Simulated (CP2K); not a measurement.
# SnH2F2 (SMILES [F][SnH2][F]): revPBE-D3(BJ)/TZV2P-MOLOPT-PBE-GTH (core potential)

What is the energy change on altering one bond length of SnH2F2 at revPBE-D3(BJ)/TZV2P-MOLOPT-PBE-GTH (core potential)? 

The calculation is run with CP2K 2026.2.

1 further run of the same task is left out (set aside as unsound or not needed).

## (1) The system as given

SnH2F2: 5 atoms, total charge 0, spin state singlet. SMILES: `[F][SnH2][F]`. The shape is that of a PBE0-D4/def2-TZVP optimisation.

Bond lengths: F1–Sn2 1.909 Å, Sn2–F3 1.909 Å, Sn2–H4 1.692 Å, Sn2–H5 1.692 Å. Angles: F1–Sn2–F3 103.3°, F1–Sn2–H4 107.1°, F1–Sn2–H5 107.1°, F3–Sn2–H4 107.1°, F3–Sn2–H5 107.1°, H4–Sn2–H5 123.6°.

## (2) A single-point energy at revPBE-D3(BJ)/TZV2P-MOLOPT-PBE-GTH (core potential)

Input file molecule.xyz:

```xyz
5

F     -0.343500    -0.356300     1.741400
Sn     0.128900    -0.073200    -0.086200
F     -1.231200     1.110700    -0.712400
H     -0.087400    -1.547100    -0.889100
H      1.583200     0.792100    -0.095000
```

Input file run.inp:

```
&GLOBAL
   PROJECT_NAME run
   RUN_TYPE ENERGY
   PRINT_LEVEL MEDIUM
&END GLOBAL
&FORCE_EVAL
   METHOD QS
   &DFT
      BASIS_SET_FILE_NAME BASIS_MOLOPT_UZH
      POTENTIAL_FILE_NAME POTENTIAL_UZH
      CHARGE 0
      MULTIPLICITY 1
      &QS
         METHOD GPW
         EPS_DEFAULT 1.0E-10
      &END QS
      &MGRID
         CUTOFF 400
         REL_CUTOFF 50
         NGRIDS 4
      &END MGRID
      # cluster boundary conditions
      &POISSON
         PERIODIC NONE
         POISSON_SOLVER MULTIPOLE
      &END POISSON
      # self-consistent field
      &SCF
         SCF_GUESS ATOMIC
         EPS_SCF 1.0E-06
         MAX_SCF 150
         ADDED_MOS 5
         &DIAGONALIZATION
            ALGORITHM STANDARD
         &END DIAGONALIZATION
         &MIXING
            METHOD BROYDEN_MIXING
            ALPHA 0.3
            NBUFFER 8
         &END MIXING
      &END SCF
      &XC
         &XC_FUNCTIONAL
            &PBE
               PARAMETRIZATION REVPBE
            &END PBE
         &END XC_FUNCTIONAL
         &VDW_POTENTIAL
            POTENTIAL_TYPE PAIR_POTENTIAL
            &PAIR_POTENTIAL
               TYPE DFTD3(BJ)
               PARAMETER_FILE_NAME dftd3.dat
               REFERENCE_FUNCTIONAL revPBE
               R_CUTOFF 15
            &END PAIR_POTENTIAL
         &END VDW_POTENTIAL
      &END XC
      &PRINT
         &MOMENTS
            PERIODIC F
            REFERENCE COM
            MAX_MOMENT 1
         &END MOMENTS
         &MO ON
            ENERGIES T
            OCCUPATION_NUMBERS T
            NDIGITS 6
            &EACH
               QS_SCF 0
            &END EACH
            ADD_LAST NUMERIC
         &END MO
         &HIRSHFELD OFF
         &END HIRSHFELD
      &END PRINT
   &END DFT
   # atoms, cell and kinds
   &SUBSYS
      &CELL
         ABC [angstrom] 9.8 9.7 9.6
         PERIODIC NONE
      &END CELL
      &TOPOLOGY
         COORD_FILE_NAME molecule.xyz
         COORD_FILE_FORMAT XYZ
         &CENTER_COORDINATES
         &END CENTER_COORDINATES
      &END TOPOLOGY
      &KIND F
         BASIS_SET TZV2P-MOLOPT-PBE-GTH-q7
         POTENTIAL GTH-PBE-q7
      &END KIND
      &KIND Sn
         BASIS_SET TZV2P-MOLOPT-PBE-GTH-q14
         POTENTIAL GTH-PBE-q14
      &END KIND
      &KIND H
         BASIS_SET TZV2P-MOLOPT-PBE-GTH-q1
         POTENTIAL GTH-PBE-q1
      &END KIND
   &END SUBSYS
&END FORCE_EVAL
```

The run is started by

```bash
$ OMP_NUM_THREADS=1 cp2k.psmp run.inp > run.out
```

What it wrote:

```text
CP2K| version string:                                       CP2K version 2026.2
[...]
 GLOBAL| Method name                                                        CP2K
[...]
 GLOBAL| Run type                                                         ENERGY
[...]
 DFT| Spin restricted Kohn-Sham (RKS) calculation                            RKS
 DFT| Multiplicity                                                             1
[...]
 DFT| Charge                                                                   0
[...]
 FUNCTIONAL| PBE:
[...]
 QS| Method:                                                                 GPW
[...]
 QS| Density cutoff [a.u.]:                                                200.0
[...]
 QS| Relative density cutoff [a.u.]:                                        25.0
[...]
                             - Atoms:                                          5
[...]
                             - Spherical basis functions:                    127
[...]
 Number of electrons:                                                         30
[...]
     1 NoMix/Diag. 0.30E+00    1.1     1.18948560      -117.0608678513 -1.17E+02
[...]
    21 Broy./Diag. 0.30E+00    1.4     0.00000076      -117.3021633782  1.37E-06
  *** SCF run converged in    21 steps ***
[...]
  Overlap energy of the core charge distribution:               0.00000006865590
  Self energy of the core charge distribution:               -238.87511873776330
  Core Hamiltonian energy:                                     69.23665638234817
  Hartree energy:                                              70.70692362970279
  Exchange-correlation energy:                                -18.36540820032358
  Dispersion energy:                                           -0.00521652080091
  Total energy:                                              -117.30216337818092
[...]
                     Mulliken Population Analysis
 #  Atom  Element  Kind  Atomic population                           Net charge
       1     F        1          7.511585                             -0.511585
       2     Sn       2         12.794787                              1.205213
       3     F        1          7.512701                             -0.512701
       4     H        3          1.090663                             -0.090663
       5     H        3          1.090264                             -0.090264
 # Total charge                             30.000000                 -0.000000
[...]
  Dipole moment [Debye]
    X=  0.2532963E+01 Y= -0.1247392E+01 Z= -0.1661108E+01  Total=      3.2758457
 ENERGY| Total FORCE_EVAL ( QS ) energy [hartree]           -117.302163378180921
[...]
```

It took 29 s on 1 thread of Arm Neoverse V1, shared host; peak memory 1.3 GiB.

## (3) The distorted shape, same level

Input file molecule.inp:

```
&FORCE_EVAL
   METHOD Quickstep
   &DFT
      BASIS_SET_FILE_NAME BASIS_MOLOPT_UZH
      POTENTIAL_FILE_NAME POTENTIAL_UZH
      CHARGE 0
      MULTIPLICITY 1
      &QS
         METHOD GPW
         EPS_DEFAULT 1.0E-10
      &END QS
      &MGRID
         CUTOFF 400
         REL_CUTOFF 50
         NGRIDS 4
      &END MGRID
      &POISSON
         PERIODIC NONE
         POISSON_SOLVER MULTIPOLE
      &END POISSON
      &SCF
         SCF_GUESS ATOMIC
         EPS_SCF 1.0E-06
         MAX_SCF 100
         ADDED_MOS 5
         &DIAGONALIZATION
            ALGORITHM STANDARD
         &END DIAGONALIZATION
         &MIXING
            METHOD BROYDEN_MIXING
            ALPHA 0.3
            NBUFFER 8
         &END MIXING
      &END SCF
      &XC
         &XC_FUNCTIONAL
            &PBE
               PARAMETRIZATION REVPBE
            &END PBE
         &END XC_FUNCTIONAL
         &VDW_POTENTIAL
            POTENTIAL_TYPE PAIR_POTENTIAL
            &PAIR_POTENTIAL
               TYPE DFTD3(BJ)
               PARAMETER_FILE_NAME dftd3.dat
               REFERENCE_FUNCTIONAL revPBE
               R_CUTOFF 15
            &END PAIR_POTENTIAL
         &END VDW_POTENTIAL
      &END XC
      &PRINT
         &MOMENTS
            PERIODIC F
            REFERENCE COM
            MAX_MOMENT 1
         &END MOMENTS
         &MO ON
            ENERGIES T
            OCCUPATION_NUMBERS T
            NDIGITS 6
            &EACH
               QS_SCF 0
            &END EACH
            ADD_LAST NUMERIC
         &END MO
         &HIRSHFELD OFF
         &END HIRSHFELD
      &END PRINT
   &END DFT
   &SUBSYS
      &CELL
         ABC [angstrom] 10.2 10 9.6
         PERIODIC NONE
      &END CELL
      &COORD
         F      0.064548    -0.711486     1.929268
         Sn     0.536948    -0.428386     0.101668
         F     -1.231200     1.110700    -0.712400
         H      0.320648    -1.902286    -0.701232
         H      1.991248     0.436914     0.092868
      &END COORD
      &TOPOLOGY
         &CENTER_COORDINATES
         &END CENTER_COORDINATES
      &END TOPOLOGY
      &KIND F
         BASIS_SET TZV2P-MOLOPT-PBE-GTH-q7
         POTENTIAL GTH-PBE-q7
      &END KIND
      &KIND Sn
         BASIS_SET TZV2P-MOLOPT-PBE-GTH-q14
         POTENTIAL GTH-PBE-q14
      &END KIND
      &KIND H
         BASIS_SET TZV2P-MOLOPT-PBE-GTH-q1
         POTENTIAL GTH-PBE-q1
      &END KIND
   &END SUBSYS
&END FORCE_EVAL

&GLOBAL
   PROJECT_NAME molecule
   RUN_TYPE ENERGY
   PRINT_LEVEL MEDIUM
&END GLOBAL
```

The run is started by

```bash
$ OMP_NUM_THREADS=1 cp2k.psmp molecule.inp > molecule.out
```

What it wrote:

```text
CP2K| version string:                                       CP2K version 2026.2
[...]
 GLOBAL| Method name                                                        CP2K
[...]
 GLOBAL| Run type                                                         ENERGY
[...]
 DFT| Spin restricted Kohn-Sham (RKS) calculation                            RKS
 DFT| Multiplicity                                                             1
[...]
 DFT| Charge                                                                   0
[...]
 FUNCTIONAL| PBE:
[...]
 QS| Method:                                                                 GPW
[...]
 QS| Density cutoff [a.u.]:                                                200.0
[...]
 QS| Relative density cutoff [a.u.]:                                        25.0
[...]
                             - Atoms:                                          5
[...]
                             - Spherical basis functions:                    127
[...]
 Number of electrons:                                                         30
[...]
     1 NoMix/Diag. 0.30E+00    1.3     1.15456109      -116.9596775645 -1.17E+02
[...]
    23 Broy./Diag. 0.30E+00    1.5     0.00000047      -117.2578833686  3.04E-07
  *** SCF run converged in    23 steps ***
[...]
  Overlap energy of the core charge distribution:               0.00000006589006
  Self energy of the core charge distribution:               -238.87511873776330
  Core Hamiltonian energy:                                     68.88338442964732
  Hartree energy:                                              70.99852891827970
  Exchange-correlation energy:                                -18.25960554487958
  Dispersion energy:                                           -0.00507249973392
  Total energy:                                              -117.25788336855972
[...]
                     Mulliken Population Analysis
 #  Atom  Element  Kind  Atomic population                           Net charge
       1     F        1          7.483832                             -0.483832
       2     Sn       2         12.810250                              1.189750
       3     F        1          7.571456                             -0.571456
       4     H        3          1.067346                             -0.067346
       5     H        3          1.067117                             -0.067117
 # Total charge                             30.000000                 -0.000000
[...]
  Dipole moment [Debye]
    X=  0.4305467E+01 Y= -0.2822514E+01 Z= -0.7573729E+00  Total=      5.2035798
 ENERGY| Total FORCE_EVAL ( QS ) energy [hartree]           -117.257883368559717
[...]
```

It took 34 s on 1 thread of Arm Neoverse V1, shared host; peak memory 1.4 GiB.

## (4) What came out

At revPBE-D3(BJ)/TZV2P-MOLOPT-PBE-GTH (core potential):

| quantity | value |
| --- | --- |
| first shape: total energy | -117.30216 Eh |
| first shape: dipole moment | 3.28 D |
| first shape: HOMO energy | -8.29 eV |
| first shape: LUMO energy | -2.03 eV |
| first shape: HOMO–LUMO gap | 6.26 eV |
| first shape: dispersion energy | -13.70 kJ/mol |
| distorted shape: total energy | -117.25788 Eh |
| distorted shape: dipole moment | 5.20 D |
| distorted shape: HOMO energy | -7.07 eV |
| distorted shape: LUMO energy | -3.93 eV |
| distorted shape: HOMO–LUMO gap | 3.13 eV |
| distorted shape: dispersion energy | -13.32 kJ/mol |
| energy change with the Sn2–F3 bond stretched from 1.909 to 2.481 Å | 1.205 eV |

What this shows: With the Sn2–F3 bond stretched from 1.909 to 2.481 Å the energy rises by 1.20 eV (116 kJ/mol). The first shape isn't relaxed at this level, so the change isn't measured from a minimum.
